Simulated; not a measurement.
# A free layer of GeSe, part 2 of 3

Aim: for GeSe, relax the free sheet, then repeat the electronic structure at other levels of theory.

DFT PBE+D3(BJ), scalar-relativistic, plane waves, PAW. The steps go on from the part before.

## Step 3: Relaxing the plane's vectors and the atoms

The input, input.yaml:

```yaml
crystal:
  lattice:
    - [4.158, 0.0, 0.0]
    - [0.0, 3.7296, 0.0]
    - [0.0, 0.0, 30.0]
  atoms:
    - { symbol: Ge, position: [0.06, 0.25, 0.5462] }
    - { symbol: Ge, position: [0.56, 0.75, 0.4538] }
    - { symbol: Se, position: [0.5, 0.75, 0.5378] }
    - { symbol: Se, position: [0.0, 0.25, 0.4622] }
  periodic: [true, true, false]
basis:
  ecutwfc: 420
kpoints:
  mp_grid: { grid: [8, 8, 1] }
hamiltonian:
  xc: pbe
  dispersion: d3bj
scf:
  occupations: { method: gaussian, width: 0.02 }
output:
  forces: true
  stress: true
  eigenvalues: true
  write_density: true
  write_potential: true
  elf: true
  volumetric_format: npy
relax:
  adjacent_minimum: "off"
  f_tol: 0.005
  max_steps: 80
  cell: { stress_2d_tol: 0.02 }
```

Launch:

```sh
> dft run input.yaml --threads 2 --pin off --max-ram 5120MiB --backend cpu --events-out ev --progress --plain --runs-dir out
```

The log of the run:

```text
Warning: RAYON_NUM_THREADS=2 ignored (pool sized by the plan → 2); use --threads N
Engine: dft, x86_64-unknown-linux-gnu
Pseudopotentials: kind: paw
Pseudopotential: Ge, paw, valence charge 14, recommended cutoff 420 eV (normal), Ge.paw
Pseudopotential: Se, paw, valence charge 16, recommended cutoff 420 eV (normal), Se.paw
Functional definition: PBE
  parameter kappa = 0.804
  parameter beta = 0.06672455060314922
  exchange = pbe_x(kappa = kappa, mu = beta*pi^2/3)
  correlation = pbe_c(beta = beta)
Crystal: 4 atoms, lattice volume = 465.230 Å³
Basis set: ecut = 420 eV, 9077 PW (Γ), exchange–correlation on 60×50×432 points (8 copies of the dense FFT grid, shifted against one another)
Bands: 36, of which v1, the nominal top of the filled ones, is band 30 counted from 1 (29 counted from 0)
Symmetry: 4 space group operations
Space group: Pmn21 (ITA 31), of the structure as read, at distance tolerance 7.7e-5 Å
k-points: 25 of 64 (time reversal used)
Non-local potential: Ge, projectors of the file, l = 0: 2, l = 1: 2, l = 2: 3, l = 3: 1
Non-local potential: Se, projectors of the file, l = 0: 2, l = 1: 2, l = 2: 3, l = 3: 1
PAW form: soft (Blöchl's): semilocal exchange-correlation on the pseudo side does not see the compensation charge
PAW one-centre angular grid: Ge, 590 points (default); XC on 64 Gauss nodes
PAW one-centre angular grid: Se, 590 points (default); XC on 64 Gauss nodes
Initial density: superposition of atomic densities (neutral atoms: chi_scale 0, normalization atom), corrected by the library's trained network
Initial wavefunctions: pseudopotential atomic-orbital guess
Functional: x = pbe(κ = 0.804, μ = 0.2195149727645171), c = pbe(β = 0.06672455060314922)
SCF iter   1: F=—  HF=-19529.609386 eV  |F-HF|=—  |Δ(HF+E_count)|=         —  Δρ=1.08e-3  dr2=1.95e-2  ethr=1.77e-3  ⟨swp⟩=12.2  Hψ=4739  notcnv=0
preconditioner: auto → Resta (q_TF=auto, 1.939 Å⁻¹)  ε∞=1.7  [insulator: Δε(μ)=0.578 eV  Ē_g=9.129 eV  σ=0.020 eV  W_gap=1.00  n_scr=58 (ndim 8)  ℏωp=7.7 eV  f_vac=0.777  D(μ)=0.00/eV (n_scr^D=0)  ε∞_Penn≈1.7  vacuum switching on, ρ_ref=6.0e-3 e/Å³]
SCF iter   2: F=—  HF=-19529.601372 eV  |F-HF|=—  |Δ(HF+E_count)|=   8.01e-3  Δρ=5.96e-4  dr2=2.41e-3  ethr=3.24e-5  ⟨swp⟩=4.2  Hψ=2281  notcnv=0  defer=42
SCF iter   3: F=—  HF=-19529.601266 eV  |F-HF|=—  |Δ(HF+E_count)|=   1.06e-4  Δρ=2.33e-4  dr2=6.07e-4  ethr=4.02e-6  ⟨swp⟩=3.1  Hψ=1677  notcnv=0  defer=42
SCF iter   4: F=—  HF=-19529.601347 eV  |F-HF|=—  |Δ(HF+E_count)|=   8.09e-5  Δρ=5.53e-5  dr2=2.08e-5  ethr=1.01e-6  ⟨swp⟩=2.5  Hψ=1156  notcnv=0  defer=42
SCF iter   5: F=—  HF=-19529.601373 eV  |F-HF|=—  |Δ(HF+E_count)|=   2.60e-5  Δρ=2.39e-5  dr2=2.88e-6  ethr=3.47e-8  ⟨swp⟩=3.1  Hψ=1879  notcnv=0  defer=42
SCF iter   6: F=—  HF=-19529.601374 eV  |F-HF|=—  |Δ(HF+E_count)|=   1.46e-6  Δρ=7.76e-6  dr2=5.00e-7  ethr=4.80e-9  ⟨swp⟩=3.9  Hψ=2083  notcnv=0  defer=42
SCF iter   7: F=-19529.601374 eV  HF=-19529.601374 eV  |F-HF|=2.38e-8  |Δ(HF+E_count)|=   1.58e-7  Δρ=1.82e-6  dr2=2.02e-8  ethr=1.67e-10  ⟨swp⟩=21.7  Hψ=8943  notcnv=0
SCF 1 converged in 7 iterations: F = -19529.601374 eV  dr2 = 2.02e-8
  Residual-converged pass: ⟨swp⟩=1.1  Hψ=1002  notcnv=0  max |occ|·‖R‖ = 7.0e-9 eV (tolerance 1.0e-8 eV)  dr2=2.02e-8  dr2_onsite=1.91e-9  max |Δocc| = 1.2e-77
relax step   1: F+E_penalty+E_count = -19529.60137428 eV  Δ(F+E_penalty+E_count) = +0.000e0 eV  max|allowed force component| = 2.274e-1 eV/Å  Δτ_max = 0.0000 Å  P = +3.562 N/m  Ω = 465.230 Å³  fix = [c, alpha, beta]  reactions: c +0.000 N/m  (7 SCF iters, dr2 threshold 1.00e-7 eV, accepted)
Crystal: 4 atoms, lattice volume = 501.218 Å³
Basis set: ecut = 420 eV, 9831 PW (Γ), exchange–correlation on 60×50×432 points (8 copies of the dense FFT grid, shifted against one another)
Initial density: handed on by an earlier stage of this run
Initial wavefunctions: those handed on with the density
iter 1 solved again at ethr=5.75e-5 eV; its pass at ethr=3.10e-3 eV (dr2=3.45e-2 eV) is discarded
SCF iter   1: F=—  HF=-19529.848213 eV  |F-HF|=—  |Δ(HF+E_count)|=         —  Δρ=2.56e-3  dr2=3.53e-2  ethr=5.75e-5  ⟨swp⟩=2.9  Hψ=5874  notcnv=0
preconditioner: auto → Resta (q_TF=auto, 1.915 Å⁻¹)  ε∞=1.7  [insulator: Δε(μ)=1.190 eV  Ē_g=8.898 eV  σ=0.020 eV  W_gap=1.00  n_scr=58 (ndim 8)  ℏωp=7.4 eV  f_vac=0.783  D(μ)=0.00/eV (n_scr^D=0)  ε∞_Penn≈1.7  vacuum switching on, ρ_ref=5.7e-3 e/Å³]
SCF iter   2: F=—  HF=-19529.842433 eV  |F-HF|=—  |Δ(HF+E_count)|=   5.78e-3  Δρ=1.32e-3  dr2=6.19e-3  ethr=5.75e-5  ⟨swp⟩=3.1  Hψ=1337  notcnv=0
SCF iter   3: F=—  HF=-19529.842624 eV  |F-HF|=—  |Δ(HF+E_count)|=   1.92e-4  Δρ=3.95e-4  dr2=9.75e-4  ethr=1.03e-5  ⟨swp⟩=2.6  Hψ=1387  notcnv=0
SCF iter   4: F=—  HF=-19529.842622 eV  |F-HF|=—  |Δ(HF+E_count)|=   2.52e-6  Δρ=1.01e-4  dr2=4.41e-5  ethr=1.62e-6  ⟨swp⟩=3.8  Hψ=1800  notcnv=0
SCF iter   5: F=—  HF=-19529.842662 eV  |F-HF|=—  |Δ(HF+E_count)|=   3.98e-5  Δρ=3.10e-5  dr2=9.53e-6  ethr=7.35e-8  ⟨swp⟩=2.8  Hψ=1791  notcnv=0
SCF iter   6: F=—  HF=-19529.842660 eV  |F-HF|=—  |Δ(HF+E_count)|=   1.99e-6  Δρ=9.98e-6  dr2=4.42e-7  ethr=1.59e-8  ⟨swp⟩=2.7  Hψ=1745  notcnv=0
SCF iter   7: F=-19529.842661 eV  HF=-19529.842660 eV  |F-HF|=1.32e-7  |Δ(HF+E_count)|=   6.58e-7  Δρ=2.56e-6  dr2=3.09e-8  ethr=6.67e-10  ⟨swp⟩=16.6  Hψ=7856  notcnv=0
SCF 2 converged in 7 iterations: F = -19529.842661 eV  dr2 = 3.09e-8
relax step   2: F+E_penalty+E_count = -19529.84266053 eV  Δ(F+E_penalty+E_count) = -2.413e-1 eV  max|allowed force component| = 1.454e-1 eV/Å  Δτ_max = 0.0959 Å  P = +0.368 N/m  Ω = 501.218 Å³  energy of the carried Pulay correction = -8.271e-4 eV  fix = [c, alpha, beta]  reactions: c +0.000 N/m  (7 SCF iters, dr2 threshold 4.00e-7 eV, accepted)
Crystal: 4 atoms, lattice volume = 509.413 Å³
Basis set: ecut = 420 eV, 9951 PW (Γ), exchange–correlation on 60×50×432 points (8 copies of the dense FFT grid, shifted against one another)
iter 1 solved again at ethr=5.87e-5 eV; its pass at ethr=3.10e-3 eV (dr2=3.52e-2 eV) is discarded
SCF iter   1: F=—  HF=-19529.861370 eV  |F-HF|=—  |Δ(HF+E_count)|=         —  Δρ=2.84e-3  dr2=3.17e-2  ethr=5.87e-5  ⟨swp⟩=2.8  Hψ=5538  notcnv=0
preconditioner: auto → Resta (q_TF=auto, 1.910 Å⁻¹)  ε∞=1.7  [insulator: Δε(μ)=1.204 eV  Ē_g=8.863 eV  σ=0.020 eV  W_gap=1.00  n_scr=62 (ndim 8)  ℏωp=7.4 eV  f_vac=0.782  D(μ)=0.00/eV (n_scr^D=0)  ε∞_Penn≈1.7  vacuum switching on, ρ_ref=5.7e-3 e/Å³]
SCF iter   2: F=—  HF=-19529.857452 eV  |F-HF|=—  |Δ(HF+E_count)|=   3.92e-3  Δρ=1.48e-3  dr2=6.31e-3  ethr=5.28e-5  ⟨swp⟩=3.0  Hψ=1301  notcnv=0
SCF iter   3: F=—  HF=-19529.857858 eV  |F-HF|=—  |Δ(HF+E_count)|=   4.06e-4  Δρ=3.46e-4  dr2=7.36e-4  ethr=1.05e-5  ⟨swp⟩=3.3  Hψ=1772  notcnv=0
SCF iter   4: F=—  HF=-19529.857791 eV  |F-HF|=—  |Δ(HF+E_count)|=   6.73e-5  Δρ=6.99e-5  dr2=1.48e-5  ethr=1.23e-6  ⟨swp⟩=3.6  Hψ=1855  notcnv=0
SCF iter   5: F=—  HF=-19529.857819 eV  |F-HF|=—  |Δ(HF+E_count)|=   2.79e-5  Δρ=2.15e-5  dr2=1.36e-6  ethr=2.47e-8  ⟨swp⟩=2.8  Hψ=1788  notcnv=0
SCF iter   6: F=-19529.857820 eV  HF=-19529.857820 eV  |F-HF|=2.35e-7  |Δ(HF+E_count)|=   1.22e-6  Δρ=4.18e-6  dr2=6.37e-8  ethr=6.67e-10  ⟨swp⟩=16.6  Hψ=9290  notcnv=0
SCF 3 converged in 6 iterations: F = -19529.857820 eV  dr2 = 6.37e-8
relax step   3: F+E_penalty+E_count = -19529.85782030 eV  Δ(F+E_penalty+E_count) = -1.516e-2 eV  max|allowed force component| = 7.830e-2 eV/Å  Δτ_max = 0.1232 Å  P = -0.295 N/m  Ω = 509.413 Å³  energy of the carried Pulay correction = -1.007e-3 eV  fix = [c, alpha, beta]  reactions: c -0.000 N/m  (6 SCF iters, dr2 threshold 4.00e-7 eV, accepted)
[... 12 lines left out ...]
relax step   4: F+E_penalty+E_count = -19529.86441166 eV  Δ(F+E_penalty+E_count) = -6.591e-3 eV  max|allowed force component| = 3.709e-2 eV/Å  Δτ_max = 0.0472 Å  P = -0.003 N/m  Ω = 505.801 Å³  energy of the carried Pulay correction = -9.281e-4 eV  fix = [c, alpha, beta]  reactions: c +0.000 N/m  (6 SCF iters, dr2 threshold 3.83e-7 eV, accepted)
[... 9 lines left out ...]
relax step   5: F+E_penalty+E_count = -19529.86512517 eV  Δ(F+E_penalty+E_count) = -7.135e-4 eV  max|allowed force component| = 6.753e-3 eV/Å  Δτ_max = 0.0119 Å  P = -0.033 N/m  Ω = 505.535 Å³  energy of the carried Pulay correction = -9.222e-4 eV  fix = [c, alpha, beta]  reactions: c +0.000 N/m  (5 SCF iters, dr2 threshold 8.60e-8 eV, accepted)
[... 10 lines left out ...]
relax step   6: F+E_penalty+E_count = -19529.86562393 eV  Δ(F+E_penalty+E_count) = -4.988e-4 eV  max|allowed force component| = 1.141e-2 eV/Å  Δτ_max = 0.0033 Å  P = -0.049 N/m  Ω = 505.284 Å³  energy of the carried Pulay correction = -9.167e-4 eV  fix = [c, alpha, beta]  reactions: c -0.000 N/m  (5 SCF iters, dr2 threshold 1.65e-8 eV, accepted)
[... 11 lines left out ...]
relax step   7: F+E_penalty+E_count = -19529.86558234 eV  Δ(F+E_penalty+E_count) = +4.159e-5 eV  max|allowed force component| = 2.780e-2 eV/Å  Δτ_max = 0.0142 Å  P = -0.085 N/m  Ω = 504.257 Å³  energy of the carried Pulay correction = -8.941e-4 eV  fix = [c, alpha, beta]  (6 SCF iters, dr2 threshold 8.14e-9 eV, rejected (line search))
[... 14 lines left out ...]
relax step   8: F+E_penalty+E_count = -19529.86586141 eV  Δ(F+E_penalty+E_count) = -2.375e-4 eV  max|allowed force component| = 5.003e-3 eV/Å  Δτ_max = 0.0067 Å  P = +0.001 N/m  Ω = 504.353 Å³  energy of the carried Pulay correction = -8.963e-4 eV  fix = [c, alpha, beta]  reactions: c +0.000 N/m  (9 SCF iters, accepted)
[... 11 lines left out ...]
relax step   9: F+E_penalty+E_count = -19529.86588766 eV  Δ(F+E_penalty+E_count) = -2.625e-5 eV  max|allowed force component| = 4.661e-3 eV/Å  Δτ_max = 0.0022 Å  P = -0.005 N/m  Ω = 504.099 Å³  energy of the carried Pulay correction = -8.907e-4 eV  fix = [c, alpha, beta]  reactions: c -0.000 N/m  (6 SCF iters, dr2 threshold 1.56e-9 eV, accepted)
Basis set: ecut = 420 eV, 9847 PW (Γ), exchange–correlation on 60×54×432 points (8 copies of the dense FFT grid, shifted against one another)
Initial wavefunctions: pseudopotential atomic-orbital guess (no wavefunctions were taken with the density)
iter 1 solved again at ethr=3.80e-7 eV; its pass at ethr=3.10e-3 eV (dr2=2.28e-4 eV) is discarded
SCF iter   1: F=—  HF=-19529.811323 eV  |F-HF|=—  |Δ(HF+E_count)|=         —  Δρ=7.18e-4  dr2=8.26e-5  ethr=3.80e-7  ⟨swp⟩=5.2  Hψ=7315  notcnv=0
preconditioner: auto → Resta (q_TF=auto, 1.914 Å⁻¹)  ε∞=1.7  [insulator: Δε(μ)=1.190 eV  Ē_g=8.880 eV  σ=0.020 eV  W_gap=1.00  n_scr=62 (ndim 8)  ℏωp=7.4 eV  f_vac=0.781  D(μ)=0.00/eV (n_scr^D=0)  ε∞_Penn≈1.7  vacuum switching on, ρ_ref=5.7e-3 e/Å³]
SCF iter   2: F=—  HF=-19529.848103 eV  |F-HF|=—  |Δ(HF+E_count)|=   3.68e-2  Δρ=3.60e-4  dr2=1.89e-5  ethr=1.38e-7  ⟨swp⟩=3.3  Hψ=1603  notcnv=0  defer=1
SCF iter   3: F=—  HF=-19529.863287 eV  |F-HF|=—  |Δ(HF+E_count)|=   1.52e-2  Δρ=1.33e-4  dr2=4.30e-6  ethr=3.14e-8  ⟨swp⟩=3.6  Hψ=1603  notcnv=0  defer=1
SCF iter   4: F=—  HF=-19529.866713 eV  |F-HF|=—  |Δ(HF+E_count)|=   3.43e-3  Δρ=3.25e-5  dr2=8.74e-7  ethr=7.17e-9  ⟨swp⟩=3.1  Hψ=1429  notcnv=0  defer=5
SCF iter   5: F=—  HF=-19529.867080 eV  |F-HF|=—  |Δ(HF+E_count)|=   3.67e-4  Δρ=2.71e-6  dr2=5.63e-8  ethr=1.46e-9  ⟨swp⟩=3.4  Hψ=1643  notcnv=0  defer=5
SCF iter   6: F=—  HF=-19529.867085 eV  |F-HF|=—  |Δ(HF+E_count)|=   4.21e-6  Δρ=9.97e-7  dr2=7.29e-9  ethr=9.38e-11  ⟨swp⟩=3.0  Hψ=1825  notcnv=0  defer=5
SCF iter   7: F=—  HF=-19529.867085 eV  |F-HF|=—  |Δ(HF+E_count)|=   1.19e-7  Δρ=2.13e-7  dr2=2.91e-10  ethr=1.22e-11  ⟨swp⟩=3.8  Hψ=1715  notcnv=0  defer=5
SCF iter   8: F=—  HF=-19529.867085 eV  |F-HF|=—  |Δ(HF+E_count)|=   1.05e-8  Δρ=6.41e-8  dr2=2.25e-11  ethr=1.00e-12  ⟨swp⟩=3.1  Hψ=1711  notcnv=0  defer=6
SCF iter   9: F=-19529.867085 eV  HF=-19529.867085 eV  |F-HF|=4.07e-10  |Δ(HF+E_count)|=  7.28e-11  Δρ=1.83e-8  dr2=2.32e-12  ethr=1.00e-12  ⟨swp⟩=11.7  Hψ=5298  notcnv=0
SCF 10 converged in 9 iterations: F = -19529.867085 eV  dr2 = 2.32e-12
relax step  10: F+E_penalty+E_count = -19529.86708481 eV  Δ(F+E_penalty+E_count) = -1.197e-3 eV  max|allowed force component| = 4.806e-3 eV/Å  Δτ_max = 0.0000 Å  P = +0.006 N/m  Ω = 504.099 Å³  fix = [c, alpha, beta]  reactions: c +0.000 N/m  stress off target by 1.31e-2 N/m on what of the cell is left free  SCF on the basis re-selected at this cell (its energy is not comparable with the rows above)  (9 SCF iters)
basis re-selected at this cell: Δ(F+E_penalty+E_count) = -1.197e-3 eV, ΔP = +0.011 N/m vs the last step (what re-selecting the basis moved, of the pressure what is left beyond the Pulay correction that the steps carried, after the strain that the cell walked since its last selection, with what the two solves' SCF thresholds leave and, on support functions, any second-order correction that the steps lacked; it is no measure of the basis error at this ecutwfc). The dense FFT grid was sized anew with the basis: this SCF ran on 30×27×216 points, the steps before it on 30×25×216, so part of this shift can come from that change (see relax.cell in the input reference). This SCF's stress stands 1.31e-2 N/m from its target on what of the cell is left free (relax.cell.stress_2d_tol is 2.00e-2 N/m) and its largest allowed force component is 4.81e-3 eV/Å (relax.f_tol is 5.00e-3 eV/Å): within both
SCF converged after 9 iterations
Free energy (F): -19529.867085 eV
Harris-Foulkes:  -19529.867085 eV  (|F-HF|=4.07e-10)
Internal energy: -19529.867085 eV  (E = F + TS)
E sigma→0 (E₀):  -19529.867085 eV
Fermi energy:    -3.904518 eV
--- Per-component energies (eV) ---
  E_band       = -1825.089608
  E_kinetic    = 454.174553
  E_local      = -125068.282135  (includes V_loc(G=0)·N_el)
  E_nonlocal   = -363.445881
  E_hartree    = 61822.215760
  E_xc         = -358.164471
  E_vxc        = -323.080742  (∫ρ·V_xc dr)
  E_paw        = -7851.949133  (= ΣΔE_a)
  E_vpaw       = -168.886217  (= ΣTr[D̂ρ^β])
  E_aug_tail   = -0.000626  (compensation charges beyond the density's cutoff)
  E_ewald      = 51836.526443
  E_disp       = -0.941594  (pairwise vdW)
  E_smearing   = -0.000000  (= −TS)
  E_closure    = -0.000000  (closes the sum)
  Σ components = -19529.867085   (vs F -19529.867085, Δ=0.00e0)
--- Forces (eV/Å), atoms counted from 1 ---
  atom   1  Ge     0.00187612     0.00000000    -0.00480641
  atom   2  Ge     0.00187612     0.00000000     0.00480641
  atom   3  Se    -0.00187625    -0.00000000    -0.00310529
  atom   4  Se    -0.00187625    -0.00000000     0.00310529
  max |Σ_I F_I| component: 2.72e-7 eV/Å
--- 2D stress c σ (N/m, compression-positive) ---
       -0.000645       0.000000      -0.000000
        0.000000       0.013088      -0.000000
       -0.000000      -0.000000       0.000000
  P = ½ c Tr σ = 0.0062 N/m
--- Band table (eV; the first three rows and the last of 25) ---
  k-point 0: bands = ["-52.0573", "-52.0572", "-52.0567", "-52.0565", "-52.0335", "-52.0334", "-52.0300", "-52.0298", "-52.0221", "-52.0219", "-29.0878", "-29.0865", "-29.0832", "-29.0822", "-29.0676", "-29.0579", "-29.0534", "-29.0487", "-29.0470", "-29.0410", "-18.6527", "-17.2760", "-11.8487", "-10.4396", "-8.4206", "-7.9984", "-7.7693", "-6.3961", "-6.3683", "-5.2658", "-2.9404", "-1.6954 (-1.6954°)", "-1.0090 (-1.0090°)", "-0.4348 (-0.4381°)", "-0.3747", "0.0148"]
  k-point 1: bands = ["-52.0573", "-52.0572", "-52.0566", "-52.0565", "-52.0335", "-52.0334", "-52.0300", "-52.0298", "-52.0221", "-52.0219", "-29.0873", "-29.0870", "-29.0835", "-29.0817", "-29.0671", "-29.0582", "-29.0535", "-29.0492", "-29.0465", "-29.0410", "-18.5553", "-17.2366", "-12.0749", "-10.7002", "-8.4310", "-7.9543", "-7.6409", "-6.5118", "-5.9806", "-5.3128", "-2.9182", "-1.3396 (-1.3396°)", "-1.2664 (-1.2664°)", "-0.9445 (-0.9445°)", "-0.2940", "0.1544"]
  k-point 2: bands = ["-52.0573", "-52.0573", "-52.0565", "-52.0564", "-52.0335", "-52.0334", "-52.0300", "-52.0299", "-52.0220", "-52.0219", "-29.0881", "-29.0873", "-29.0829", "-29.0804", "-29.0658", "-29.0590", "-29.0536", "-29.0503", "-29.0453", "-29.0410", "-18.2781", "-17.1657", "-12.5623", "-11.3926", "-8.2698", "-7.7326", "-7.3092", "-6.4204", "-5.5080", "-5.4463", "-2.7704", "-2.4525", "-1.9031", "-1.1715 (-1.1715°)", "-0.6282", "0.0107"]
  k-point 24: bands = ["-52.0573", "-52.0573", "-52.0563", "-52.0563", "-52.0334", "-52.0334", "-52.0299", "-52.0299", "-52.0219", "-52.0219", "-29.0917", "-29.0917", "-29.0791", "-29.0791", "-29.0607", "-29.0607", "-29.0526", "-29.0526", "-29.0421", "-29.0421", "-17.1964", "-17.1964", "-12.1284", "-12.1284", "-9.4974", "-9.4974", "-8.2506", "-8.2506", "-6.3679", "-6.3679", "-1.3291", "-1.3291", "0.5751", "0.5751", "0.9386", "0.9386"]
  ° read free of the cell's end (the report's vacuum.weakly_bound_levels)
--- Relaxed structure (9 steps of the walk, 8 accepted, 1 SCFs on fresh bases) ---
  F+E_penalty+E_count = -19529.86708481 eV   max|allowed force component| = 4.806e-3 eV/Å   (the final SCF, on the basis selected at the relaxed cell)
  cell:  # Å, volume = 504.0986 Å³
    - [4.244571871774995, 6.2008832667407e-33, -9.324498441858553e-96]
    - [5.56200438471287e-33, 3.958770456643824, 7.916319451739761e-81]
    - [-6.7276323534333e-95, 6.367695826688997e-80, 30.0]
  atoms:
    - { symbol: Ge, position: [0.0714992322865316, 0.25, 0.5404585495453695] }
    - { symbol: Ge, position: [0.5714992322865315, 0.7499999999999999, 0.4595414504546305] }
    - { symbol: Se, position: [0.4885007677134684, 0.7499999999999999, 0.5432151170856189] }
    - { symbol: Se, position: [-0.011499232286531633, 0.25, 0.45678488291438096] }
```


Step by step:

```
step  E - E(step 1) (eV/cell)  largest force component (eV/Å)
   1                   0.0000                          0.2274
   2                  -0.2413                          0.1454
   3                  -0.2564                          0.0783
   4                  -0.2630                          0.0371
   5                  -0.2638                          0.0068
   6                  -0.2642                          0.0114
   7                  -0.2642                          0.0278
   8                  -0.2645                          0.0050
   9                  -0.2645                          0.0047
  10                  -0.2657                          0.0048
```

Step 1 is the start. Step 10 repeats the geometry before it on a plane-wave basis chosen anew for that cell, so its energy need not be comparable with the rows above. Step 7 was tried and not accepted.


|  | before | after | change |
| --- | --- | --- | --- |
| a (Å) | 4.158 | 4.245 | +2.1 % |
| b (Å) | 3.730 | 3.959 | +6.1 % |
| γ (°) | 90.00 | 90.00 | +0.0 % |
| thickness between outer atoms (Å) | 2.772 | 2.593 | -6.5 % |

This gives gap on the mesh 1.19 eV; ionisation potential 4.50 eV; electron affinity 3.31 eV.

Plane-averaged electrostatic potential energy of an electron across the slab, counted from the valence-band top:

(z (Å), V (eV)): (7.78, 4.50), (8.06, 4.50), (8.33, 4.50), (8.61, 4.50), (8.89, 4.50), (9.17, 4.50), (9.44, 4.50), (9.72, 4.50), (10.00, 4.50), (10.56, 4.49), (10.83, 4.49), (11.11, 4.47), (11.39, 4.44), (11.67, 4.38), (11.94, 4.22), (12.22, 3.86), (12.50, 3.04), (12.78, 1.10), (13.06, -2.67), (13.33, -5.85), (13.61, -7.72), (13.89, -8.04), (14.17, -6.56), (14.44, -3.25), (14.72, 0.48), (15.28, 0.48), (15.56, -3.25), (15.83, -6.56), (16.11, -8.04), (16.39, -7.72), (16.67, -5.85), (16.94, -2.67), (17.22, 1.10), (17.50, 3.04), (17.78, 3.86), (18.06, 4.22), (18.33, 4.38), (18.61, 4.44), (18.89, 4.47), (19.17, 4.49), (19.44, 4.49), (20.00, 4.50), (20.28, 4.50), (20.56, 4.50), (20.83, 4.50), (21.11, 4.50), (21.39, 4.50), (21.67, 4.50), (21.94, 4.50), (22.22, 4.50)

Density in a lattice plane of the grid's cell (edges 4.24 and 30.00 Å, at 0.250 of the third edge), which holds Ge and Se.

Ten even steps from ' ' (0.00 e/Å³) to '@' (29.73 e/Å³):
```
            
            
            
            
            
            
            
            
--..        
            
@@          
            
            
            
            
            
            
            
            
            
```
Columns run along the first of these edges and rows up along the second, over one cell in 6 and 20 even steps from the bottom left corner. Atoms in the plane (fractional): Ge at (0.07, 0.54), Se at (0.99, 0.46).

ELF in the same plane.

Ten even steps from ' ' (0.00) to '@' (0.82):
```
            
            
            
            
            
            
            
%%==      ::
..::--  ..##
%%**..    ++
--@@++  ++%%
##++      ==
            
            
            
            
            
            
            
            
```
Columns run along the first of these edges and rows up along the second, over one cell in 6 and 20 even steps from the bottom left corner. Atoms in the plane (fractional): Ge at (0.07, 0.54), Se at (0.99, 0.46).

Both are smooth fields of the valence electrons: close to the nuclei they are not physical.

Maxima of ELF outside the ion cores: 0.86 beside Se, off the lines to its neighbours, 0.8 Å from Se; 0.84 beside Ge, off the lines to its neighbours, 1.4 Å from Ge; 0.79 in the shell around Se, 0.9 Å from Se.

(Part 2 of 3 ends here.)

Time and hardware: 4 timed runs behind this (inputs of 4 atoms; 1 unconverged or failed) lasted 8.5 s to 32 min of wall time each, on 2 threads of Intel Xeon Platinum 8259CL (Skylake/Cascade Lake). Among them: PBE+D3(BJ) single point, 8.5 s; PBE+D3(BJ) cell relaxation (2 runs), 85 s to 3.7 min each. The times give a sense of scale, and aren't a controlled comparison. The hosts were shared, and the program was a development build.
